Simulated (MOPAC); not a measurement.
# MNDO run of C3H8OSi (SMILES C=C[SiH](C)O)

Aim: the adiabatic ionisation energy of C3H8OSi at MNDO, from 2 runs. 

Program for the calculation: MOPAC 23.2.5.

9 further runs of the same task are left out: 1 that didn't finish, 8 set aside as unsound or not needed.

### 1 The structure to begin with

C3H8OSi: 13 atoms, total charge 0, spin state singlet. SMILES: `C=C[SiH](C)O`. All atoms were displaced at random from a relaxed shape. The run starts from this shape.

Bond lengths: C1–C2 1.345 Å, C2–Si3 1.838 Å, Si3–C4 1.871 Å, Si3–O5 1.646 Å, C1–H6 1.073 Å, C1–H7 1.105 Å, C2–H8 1.082 Å, Si3–H9 1.474 Å, C4–H10 1.096 Å, C4–H11 1.077 Å, C4–H12 1.097 Å, O5–H13 0.966 Å. Some angles: C1–C2–Si3 123.9°, C2–Si3–C4 109.2°, C2–Si3–O5 110.7°, C4–Si3–O5 111.6°, C1–C2–H8 115.3°, Si3–C2–H8 120.8°, C2–C1–H6 122.8°, C2–C1–H7 120.2°, C2–Si3–H9 110.7°, C4–Si3–H9 109.2°.

### 2 A structure relaxation at MNDO

The input, c3h8osi.mop:

```
MNDO DISP GNORM=0.02 GRADIENTS CYCLES=300 SINGLET MULLIK AUX(PRECISION=6) T=10M THREADS=1
C3H8OSi

C     -0.474031     1.366295     1.741868
C     -0.342235     0.123588     1.244856
Si     0.704602    -0.292867    -0.207745
C     -0.283741    -1.344779    -1.397991
O      1.268133     1.074133    -0.929942
H     -1.080052     1.587839     2.599721
H      0.102978     2.203218     1.308200
H     -0.916890    -0.640394     1.751346
H      1.906938    -1.035988     0.211724
H     -0.614074    -2.266040    -0.905221
H      0.309136    -1.589629    -2.262834
H     -1.171536    -0.816988    -1.766312
H      0.640866     1.678827    -1.348238
```

Launch:

```sh
$ mopac c3h8osi.mop
```

c3h8osi.out:

```text
MOPAC v23.2.5
MNDO CALCULATION RESULTS

 *  MNDO       - The MNDO Hamiltonian to be used
 *  SINGLET    - SPIN STATE DEFINED AS A SINGLET
 *  THREADS=1  - MULTI-THREADING NOT USED
 *  CYCLES=    - DO A MAXIMUM OF 300 STEPS
 *  GNORM      - EXIT WHEN GRADIENT NORM DROPS BELOW 0.020
 *  AUX        - OUTPUT AUXILIARY INFORMATION
 *  GRADIENTS  - ALL GRADIENTS TO BE PRINTED
 *  DISP       - PRINT DISPERSION AND HYDROGEN BOND ENERGIES
 *  MULLIK     - THE MULLIKEN ANALYSIS TO BE PERFORMED
MNDO DISP GNORM=0.02 GRADIENTS CYCLES=300 SINGLET MULLIK AUX(PRECISION=6) T=10M THREADS=1
 C3H8OSi

   ATOM   CHEMICAL          X               Y               Z
  NUMBER   SYMBOL      (ANGSTROMS)     (ANGSTROMS)     (ANGSTROMS)

     1       C         -0.47403100  *   1.36629500  *   1.74186800  *
     2       C         -0.34223500  *   0.12358800  *   1.24485600  *
     3      Si          0.70460200  *  -0.29286700  *  -0.20774500  *
     4       C         -0.28374100  *  -1.34477900  *  -1.39799100  *
     5       O          1.26813300  *   1.07413300  *  -0.92994200  *
     6       H         -1.08005200  *   1.58783900  *   2.59972100  *
     7       H          0.10297800  *   2.20321800  *   1.30820000  *
     8       H         -0.91689000  *  -0.64039400  *   1.75134600  *
     9       H          1.90693800  *  -1.03598800  *   0.21172400  *
    10       H         -0.61407400  *  -2.26604000  *  -0.90522100  *
    11       H          0.30913600  *  -1.58962900  *  -2.26283400  *
    12       H         -1.17153600  *  -0.81698800  *  -1.76631200  *
    13       H          0.64086600  *   1.67882700  *  -1.34823800  *

          CARTESIAN COORDINATES

    NO.       ATOM           X           Y           Z

     1         C         -0.4740      1.3663      1.7419
     2         C         -0.3422      0.1236      1.2449
     3        Si          0.7046     -0.2929     -0.2077
     4         C         -0.2837     -1.3448     -1.3980
     5         O          1.2681      1.0741     -0.9299
     6         H         -1.0801      1.5878      2.5997
     7         H          0.1030      2.2032      1.3082
     8         H         -0.9169     -0.6404      1.7513
     9         H          1.9069     -1.0360      0.2117
    10         H         -0.6141     -2.2660     -0.9052
    11         H          0.3091     -1.5896     -2.2628
    12         H         -1.1715     -0.8170     -1.7663
    13         H          0.6409      1.6788     -1.3482

           Empirical Formula: C3 H8 O Si  =    13 atoms

      MOLECULAR POINT GROUP   :   C1

 SINGLET STATE CALCULATION

      RHF CALCULATION, NO. OF DOUBLY OCCUPIED LEVELS = 15

          Geometry optimization using EF

          DIAGONAL MATRIX USED AS START HESSIAN

 CYCLE:     1 TIME:   0.008 TIME LEFT: 10.00M  GRAD.:   122.681 HEAT: -79.61086
 CYCLE:     2 TIME:   0.008 TIME LEFT: 10.00M  GRAD.:   107.628 HEAT: -82.22163
 CYCLE:     3 TIME:   0.000 TIME LEFT: 10.00M  GRAD.:   113.259 HEAT: -82.79647
 CYCLE:     4 TIME:   0.008 TIME LEFT: 10.00M  GRAD.:    53.270 HEAT: -85.14111
 CYCLE:     5 TIME:   0.000 TIME LEFT: 10.00M  GRAD.:    38.337 HEAT: -85.51639
 CYCLE:     6 TIME:   0.008 TIME LEFT: 10.00M  GRAD.:    24.646 HEAT: -85.84480
 CYCLE:     7 TIME:   0.000 TIME LEFT: 10.00M  GRAD.:    21.711 HEAT: -86.01786
 CYCLE:     8 TIME:   0.008 TIME LEFT: 10.00M  GRAD.:    16.014 HEAT: -86.16219
 CYCLE:     9 TIME:   0.000 TIME LEFT: 10.00M  GRAD.:    19.560 HEAT: -86.27226
 CYCLE:    10 TIME:   0.008 TIME LEFT: 10.00M  GRAD.:    28.709 HEAT: -86.28034
[... 210 lines of further cycles ...]
 CYCLE:   221 TIME:   0.008 TIME LEFT:  9.98M  GRAD.:     0.360 HEAT: -87.69174
 CYCLE:   222 TIME:   0.000 TIME LEFT:  9.98M  GRAD.:     0.306 HEAT: -87.69175
 CYCLE:   223 TIME:   0.008 TIME LEFT:  9.98M  GRAD.:     0.303 HEAT: -87.69174
 CYCLE:   224 TIME:   0.000 TIME LEFT:  9.98M  GRAD.:     0.176 HEAT: -87.69177
 CYCLE:   225 TIME:   0.000 TIME LEFT:  9.98M  GRAD.:     0.142 HEAT: -87.69184
 CYCLE:   226 TIME:   0.008 TIME LEFT:  9.98M  GRAD.:     0.110 HEAT: -87.69186
 CYCLE:   227 TIME:   0.000 TIME LEFT:  9.98M  GRAD.:     0.218 HEAT: -87.69178
 CYCLE:   228 TIME:   0.008 TIME LEFT:  9.98M  GRAD.:     0.024 HEAT: -87.69186
 CYCLE:   229 TIME:   0.000 TIME LEFT:  9.98M  GRAD.:     0.034 HEAT: -87.69188
 CYCLE:   230 TIME:   0.000 TIME LEFT:  9.98M  GRAD.:     0.012 HEAT: -87.69187

     GRADIENT =  0.01179 IS LESS THAN CUTOFF =  0.02000

 -------------------------------------------------------------------------------
 MNDO DISP GNORM=0.02 GRADIENTS CYCLES=300 SINGLET MULLIK AUX(PRECISION=6) T=10M THREADS=1
 C3H8OSi

     GEOMETRY OPTIMISED USING EIGENVECTOR FOLLOWING (EF).
     SCF FIELD WAS ACHIEVED

                              MNDO CALCULATION

          FINAL HEAT OF FORMATION =        -87.69187 KCAL/MOL =    -366.90278 KJ/MOL

          TOTAL ENERGY            =     -20958.62315 KCAL/MOL = ELECTRONIC ENERGY + CORE-CORE REPULSION
          ENERGY OF ATOMS         =      20870.93128 KCAL/MOL
                              SUM =        -87.69187 KCAL/MOL
          DISPERSION ENERGY       =          0.00000 KCAL/MOL
                              SUM =        -87.69187 KCAL/MOL = FINAL HEAT OF FORMATION

          TOTAL ENERGY            =       -908.85192 EV
          ELECTRONIC ENERGY       =      -3024.94013 EV
          CORE-CORE REPULSION     =       2116.08822 EV
          COSMO AREA              =        133.00 SQUARE ANGSTROMS
          COSMO VOLUME            =        123.07 CUBIC ANGSTROMS

          GRADIENT NORM           =          0.01179          =       0.00327 PER ATOM
          IONIZATION POTENTIAL    =         10.375135 EV
          HOMO LUMO ENERGIES (EV) =        -10.375  0.927
          NO. OF FILLED LEVELS    =         15
          MOLECULAR WEIGHT        =         88.1811         POINT GROUP:  C1

          MOLECULAR DIMENSIONS (Angstroms)

            Atom       Atom       Distance
            H    11    H     6     5.90475
            H    13    H    10     4.49321
            H    12    H     9     3.14661

          SCF CALCULATIONS        =        251

          WALL-CLOCK TIME         =      1.094 SECONDS
          COMPUTATION TIME        =      0.875 SECONDS

       FINAL  POINT  AND  DERIVATIVES

   PARAMETER     ATOM    TYPE            VALUE        GRADIENT
      1          1  C    CARTESIAN X    -0.361795     -0.002805  KCAL/ANGSTROM
      2          1  C    CARTESIAN Y     0.783212     -0.003385  KCAL/ANGSTROM
      3          1  C    CARTESIAN Z     2.186671      0.001074  KCAL/ANGSTROM
      4          2  C    CARTESIAN X    -0.480819     -0.001406  KCAL/ANGSTROM
      5          2  C    CARTESIAN Y     0.717413      0.000517  KCAL/ANGSTROM
      6          2  C    CARTESIAN Z     0.857331     -0.002573  KCAL/ANGSTROM
      7          3 Si    CARTESIAN X     0.623142      0.000269  KCAL/ANGSTROM
      8          3 Si    CARTESIAN Y    -0.033659     -0.000610  KCAL/ANGSTROM
      9          3 Si    CARTESIAN Z    -0.320680      0.000728  KCAL/ANGSTROM
     10          4  C    CARTESIAN X    -0.040508      0.002494  KCAL/ANGSTROM
     11          4  C    CARTESIAN Y    -1.562536     -0.001497  KCAL/ANGSTROM
     12          4  C    CARTESIAN Z    -1.020089      0.003036  KCAL/ANGSTROM
     13          5  O    CARTESIAN X     0.862540      0.000535  KCAL/ANGSTROM
     14          5  O    CARTESIAN Y     1.023805      0.002842  KCAL/ANGSTROM
     15          5  O    CARTESIAN Z    -1.583891      0.002691  KCAL/ANGSTROM
     16          6  H    CARTESIAN X    -1.099971     -0.001895  KCAL/ANGSTROM
     17          6  H    CARTESIAN Y     1.260409      0.002833  KCAL/ANGSTROM
     18          6  H    CARTESIAN Z     2.832775     -0.000376  KCAL/ANGSTROM
     19          7  H    CARTESIAN X     0.480087      0.002245  KCAL/ANGSTROM
     20          7  H    CARTESIAN Y     0.367293      0.000370  KCAL/ANGSTROM
     21          7  H    CARTESIAN Z     2.741439      0.001113  KCAL/ANGSTROM
     22          8  H    CARTESIAN X    -1.377189     -0.001650  KCAL/ANGSTROM
     23          8  H    CARTESIAN Y     1.172086     -0.000273  KCAL/ANGSTROM
     24          8  H    CARTESIAN Z     0.416592     -0.000934  KCAL/ANGSTROM
     25          9  H    CARTESIAN X     1.856374      0.001808  KCAL/ANGSTROM
     26          9  H    CARTESIAN Y    -0.269613     -0.000106  KCAL/ANGSTROM
     27          9  H    CARTESIAN Z     0.273321      0.001929  KCAL/ANGSTROM
     28         10  H    CARTESIAN X    -0.205095      0.003447  KCAL/ANGSTROM
     29         10  H    CARTESIAN Y    -2.325424      0.000018  KCAL/ANGSTROM
     30         10  H    CARTESIAN Z    -0.234783     -0.002419  KCAL/ANGSTROM
     31         11  H    CARTESIAN X     0.647763     -0.000081  KCAL/ANGSTROM
     32         11  H    CARTESIAN Y    -2.010765      0.000900  KCAL/ANGSTROM
     33         11  H    CARTESIAN Z    -1.761887     -0.002720  KCAL/ANGSTROM
     34         12  H    CARTESIAN X    -1.010558     -0.003655  KCAL/ANGSTROM
     35         12  H    CARTESIAN Y    -1.413409      0.000595  KCAL/ANGSTROM
     36         12  H    CARTESIAN Z    -1.531197     -0.000421  KCAL/ANGSTROM
     37         13  H    CARTESIAN X     1.183230      0.000693  KCAL/ANGSTROM
     38         13  H    CARTESIAN Y     1.887119     -0.002203  KCAL/ANGSTROM
     39         13  H    CARTESIAN Z    -1.448516     -0.001128  KCAL/ANGSTROM

   ATOM   CHEMICAL          X               Y               Z
  NUMBER   SYMBOL      (ANGSTROMS)     (ANGSTROMS)     (ANGSTROMS)

     1       C         -0.36179536  *   0.78321246  *   2.18667091  *
     2       C         -0.48081868  *   0.71741342  *   0.85733098  *
     3      Si          0.62314210  *  -0.03365945  *  -0.32068048  *
     4       C         -0.04050788  *  -1.56253568  *  -1.02008858  *
     5       O          0.86253959  *   1.02380462  *  -1.58389051  *
     6       H         -1.09997072  *   1.26040929  *   2.83277450  *
     7       H          0.48008690  *   0.36729323  *   2.74143918  *
     8       H         -1.37718870  *   1.17208558  *   0.41659153  *
     9       H          1.85637410  *  -0.26961344  *   0.27332111  *
    10       H         -0.20509494  *  -2.32542404  *  -0.23478335  *
    11       H          0.64776340  *  -2.01076455  *  -1.76188746  *
    12       H         -1.01055794  *  -1.41340879  *  -1.53119697  *
    13       H          1.18322962  *   1.88711935  *  -1.44851632  *

                             CARTESIAN COORDINATES

   1    C       -0.361795360     0.783212464     2.186670915
   2    C       -0.480818683     0.717413420     0.857330982
   3   Si        0.623142100    -0.033659451    -0.320680478
   4    C       -0.040507876    -1.562535679    -1.020088577
   5    O        0.862539591     1.023804615    -1.583890514
   6    H       -1.099970719     1.260409295     2.832774505
   7    H        0.480086897     0.367293232     2.741439175
   8    H       -1.377188699     1.172085583     0.416591527
   9    H        1.856374104    -0.269613443     0.273321109
  10    H       -0.205094941    -2.325424037    -0.234783354
  11    H        0.647763397    -2.010764550    -1.761887463
  12    H       -1.010557944    -1.413408790    -1.531196965
  13    H        1.183229622     1.887119350    -1.448516316

           Empirical Formula: C3 H8 O Si  =    13 atoms

      MOLECULAR POINT GROUP   :   C1

                  EIGENVALUES
 -39.93273 -35.64791 -30.61992 -22.59525 -18.36222 -16.45648 -15.03566 -14.30406
 -13.76244 -13.53969 -12.88466 -12.45424 -11.31269 -10.96535 -10.37514   0.92748
   2.50929   2.75202   3.06710   3.57249   4.10919   4.37121   4.38515   4.91481
   5.27905   6.08898   6.52138   7.09530

              NET ATOMIC CHARGES AND DIPOLE CONTRIBUTIONS

  ATOM NO.   TYPE          CHARGE      No. of ELECS.   s-Pop       p-Pop
    1          C           0.012178        3.9878     1.23131     2.75652
    2          C          -0.504062        4.5041     1.28962     3.21444
    3         Si           1.490838        2.5092     0.93197     1.57719
    4          C          -0.327773        4.3278     1.26163     3.06615
    5          O          -0.639751        6.6398     1.79441     4.84534
    6          H           0.030343        0.9697     0.96966
    7          H           0.030198        0.9698     0.96980
    8          H           0.050210        0.9498     0.94979
    9          H          -0.356715        1.3567     1.35671
   10          H          -0.001571        1.0016     1.00157
   11          H           0.009762        0.9902     0.99024
   12          H           0.008520        0.9915     0.99148
   13          H           0.197822        0.8022     0.80218
 DIPOLE           X         Y         Z       TOTAL
 POINT-CHG.     0.530     0.022     1.152     1.268
 HYBRID        -0.453     0.510     0.447     0.815
 SUM            0.077     0.532     1.598     1.686

          ATOMIC ORBITAL ELECTRON POPULATIONS

     Atom    s        px        py        pz
    1  C   1.23131   0.91909   0.92076   0.91666
    2  C   1.28962   1.09129   1.08933   1.03382
    3 Si   0.93197   0.52741   0.55634   0.49345
    4  C   1.26163   0.97995   1.10888   0.97731
    5  O   1.79441   1.87572   1.28249   1.68713
    6  H   0.96966
    7  H   0.96980
    8  H   0.94979
    9  H   1.35671
   10  H   1.00157
   11  H   0.99024
   12  H   0.99148
   13  H   0.80218

           MULLIKEN POPULATION ANALYSIS

        MULLIKEN POPULATIONS AND CHARGES

      NO.  ATOM   POPULATION      CHARGE
        1    C     4.050857     -0.050857
        2    C     4.647911     -0.647911
        3   Si     2.178092      1.821908
        4    C     4.490835     -0.490835
        5    O     6.741299     -0.741299
        6    H     0.936321      0.063679
        7    H     0.937403      0.062597
        8    H     0.918807      0.081193
        9    H     1.428238     -0.428238
       10    H     0.979352      0.020648
       11    H     0.965628      0.034372
       12    H     0.967375      0.032625
       13    H     0.757881      0.242119

 *                    *
 * JOB ENDED NORMALLY *
 *                    *

 TOTAL JOB TIME:             1.10 SECONDS

 == MOPAC DONE ==
```

Run time: 1.4 s. Hardware: 1 thread of AMD EPYC 7R43 (Zen 3), shared host.

Step by step:

```csv
step,energy from the first frame kept (eV),largest force (eV/Å)
0,0.0000,2.4544
10,-0.2968,0.3847
20,-0.3099,0.0298
30,-0.3114,0.0241
40,-0.3118,0.0093
50,-0.3119,0.0283
60,-0.3136,0.1073
70,-0.3165,0.0813
80,-0.3188,0.1499
90,-0.3230,0.0455
100,-0.3266,0.0945
110,-0.3273,0.0668
120,-0.3277,0.0131
130,-0.3281,0.0502
140,-0.3291,0.0452
150,-0.3296,0.0433
160,-0.3297,0.0069
170,-0.3297,0.0099
180,-0.3308,0.1379
190,-0.3409,0.1262
200,-0.3496,0.0549
210,-0.3503,0.0073
220,-0.3504,0.0094
229,-0.3504,0.0002
```

After the run. Bond lengths: C1–C2 1.336 Å, C2–Si3 1.781 Å, Si3–C4 1.808 Å, Si3–O5 1.665 Å, C1–H6 1.091 Å, C1–H7 1.091 Å, C2–H8 1.097 Å, Si3–H9 1.389 Å, C4–H10 1.107 Å, C4–H11 1.107 Å, C4–H12 1.107 Å, O5–H13 0.931 Å. Some angles: C1–C2–Si3 128.6°, C2–Si3–C4 112.7°, C2–Si3–O5 108.9°, C4–Si3–O5 107.2°, C1–C2–H8 116.9°, Si3–C2–H8 114.5°, C2–C1–H6 123.4°, C2–C1–H7 123.8°, C2–Si3–H9 109.8°, C4–Si3–H9 110.4°.

### 3 The doublet cation: a geometry optimisation at MNDO

The input, run.mop:

```
GNORM=0.05 CYCLES=300 DISP CHARGE=1 MNDO AUX(PRECISION=6) THREADS=1


C     -0.361795 1     0.783212 1     2.186671 1
C     -0.480819 1     0.717413 1     0.857331 1
Si     0.623142 1    -0.033659 1    -0.320680 1
C     -0.040508 1    -1.562536 1    -1.020089 1
O      0.862540 1     1.023805 1    -1.583891 1
H     -1.099971 1     1.260409 1     2.832775 1
H      0.480087 1     0.367293 1     2.741439 1
H     -1.377189 1     1.172086 1     0.416592 1
H      1.856374 1    -0.269613 1     0.273321 1
H     -0.205095 1    -2.325424 1    -0.234783 1
H      0.647763 1    -2.010765 1    -1.761887 1
H     -1.010558 1    -1.413409 1    -1.531197 1
H      1.183230 1     1.887119 1    -1.448516 1
```

Launch:

```sh
$ mopac run.mop
```

run.out, shortened:

```text
MOPAC v23.2.5
MNDO CALCULATION RESULTS
[...]
 *  GNORM      - EXIT WHEN GRADIENT NORM DROPS BELOW 0.050
[...]
           Empirical Formula: C3 H8 O Si  =    13 atoms
      MOLECULAR POINT GROUP   :   C1
[...]
 CYCLE:     1 TIME:   0.008 TIME LEFT:  2.00D  GRAD.:   189.390 HEAT:  141.8192
[...]
 CYCLE:   173 TIME:   0.000 TIME LEFT:  2.00D  GRAD.:     0.047 HEAT:  123.4894
[...]
     SCF FIELD WAS ACHIEVED
[...]
                              SUM =        123.48935 KCAL/MOL = FINAL HEAT OF FORMATION
          TOTAL ENERGY            =       -899.69423 EV
          ELECTRONIC ENERGY       =      -3022.54702 EV
          CORE-CORE REPULSION     =       2122.85279 EV
          COSMO AREA              =        133.57 SQUARE ANGSTROMS
          COSMO VOLUME            =        124.57 CUBIC ANGSTROMS
          GRADIENT NORM           =          0.04669          =       0.01295 PER ATOM
          IONIZATION POTENTIAL    =         15.602621 EV
          ALPHA SOMO LUMO (EV)    =        -15.603 -6.886
          BETA  SOMO LUMO (EV)    =        -15.658 -7.685
          NO. OF ALPHA ELECTRONS  =         15
          NO. OF BETA  ELECTRONS  =         14
          MOLECULAR WEIGHT        =         88.1811         POINT GROUP:  C1
[...]
              NET ATOMIC CHARGES AND DIPOLE CONTRIBUTIONS
  ATOM NO.   TYPE          CHARGE      No. of ELECS.   s-Pop       p-Pop
    1          C           0.297996        3.7020     1.28013     2.42187
    2          C          -0.289281        4.2893     1.35983     2.92945
    3         Si           1.571248        2.4288     0.94388     1.48487
    4          C          -0.390294        4.3903     1.26022     3.13008
    5          O          -0.677038        6.6770     1.77222     4.90482
    6          H           0.119858        0.8801     0.88014
    7          H           0.126982        0.8730     0.87302
    8          H           0.148394        0.8516     0.85161
    9          H          -0.286018        1.2860     1.28602
   10          H           0.038549        0.9615     0.96145
   11          H           0.049007        0.9510     0.95099
   12          H           0.033691        0.9663     0.96631
[...]
 DIPOLE           X         Y         Z       TOTAL
 POINT-CHG.    -1.552     1.361     4.542     4.989
 HYBRID        -0.680     0.116    -0.283     0.745
 SUM           -2.231     1.477     4.258     5.029
[...]
 * JOB ENDED NORMALLY *
[...]
```

Wall time 0.93 s (1 thread of AMD EPYC 7R43 (Zen 3), shared host).

The path in brief:

```csv
step,energy from the first frame kept (eV),largest force (eV/Å)
0,0.0000,5.7456
7,-0.4316,0.2497
14,-0.4730,0.4010
21,-0.5158,0.1140
28,-0.6189,0.4197
35,-0.6842,0.3375
42,-0.7032,0.0625
49,-0.7055,0.0430
56,-0.7077,0.0624
63,-0.7186,0.0872
70,-0.7235,0.0403
77,-0.7255,0.0494
84,-0.7258,0.0285
91,-0.7316,0.1928
98,-0.7386,0.0672
105,-0.7558,0.1688
112,-0.7727,0.3133
119,-0.7834,0.2135
126,-0.7906,0.0371
133,-0.7931,0.0470
140,-0.7934,0.0222
147,-0.7938,0.0275
154,-0.7946,0.0367
161,-0.7949,0.0049
168,-0.7949,0.0021
172,-0.7949,0.0008
```

After the run. Bond lengths: C1–C2 1.386 Å, C2–Si3 1.872 Å, Si3–C4 1.793 Å, Si3–O5 1.634 Å, C1–H6 1.096 Å, C1–H7 1.095 Å, C2–H8 1.096 Å, Si3–H9 1.376 Å, C4–H10 1.107 Å, C4–H11 1.108 Å, C4–H12 1.107 Å, O5–H13 0.931 Å. Some angles: C1–C2–Si3 127.1°, C2–Si3–C4 111.2°, C2–Si3–O5 101.4°, C4–Si3–O5 113.1°, C1–C2–H8 120.1°, Si3–C2–H8 112.8°, C2–C1–H6 121.8°, C2–C1–H7 122.9°, C2–Si3–H9 101.1°, C4–Si3–H9 116.4°.

### 4 Summary of results

Level: MNDO.

```
                                                               quantity           value
                                   run 1, MNDO: total energy at the end    -33.39969 Eh
                                             run 1, MNDO: dipole moment          1.69 D
                                               run 1, MNDO: HOMO energy       -10.38 eV
                                               run 1, MNDO: LUMO energy         0.93 eV
                                             run 1, MNDO: HOMO–LUMO gap        11.30 eV
                                         run 1, MNDO: heat of formation  -87.7 kcal/mol
                                doublet cation: total energy at the end    -33.06315 Eh
                             doublet cation: HOMO energy (over α and β)       -15.60 eV
                             doublet cation: LUMO energy (over α and β)        -7.68 eV
                                      doublet cation: heat of formation  123.5 kcal/mol
                                                   doublet cation: ⟨S²⟩           0.762
adiabatic ionisation energy (to the doublet cation, no zero-point term)        9.158 eV
```

**Reading.** The adiabatic ionisation energy (to the doublet cation, no zero-point term) is 9.16 eV (884 kJ/mol). The optimisation (run 1, MNDO) took 229 steps and changed the energy by -0.350 eV. The optimisation (doublet cation) took 172 steps and changed the energy by -0.795 eV.
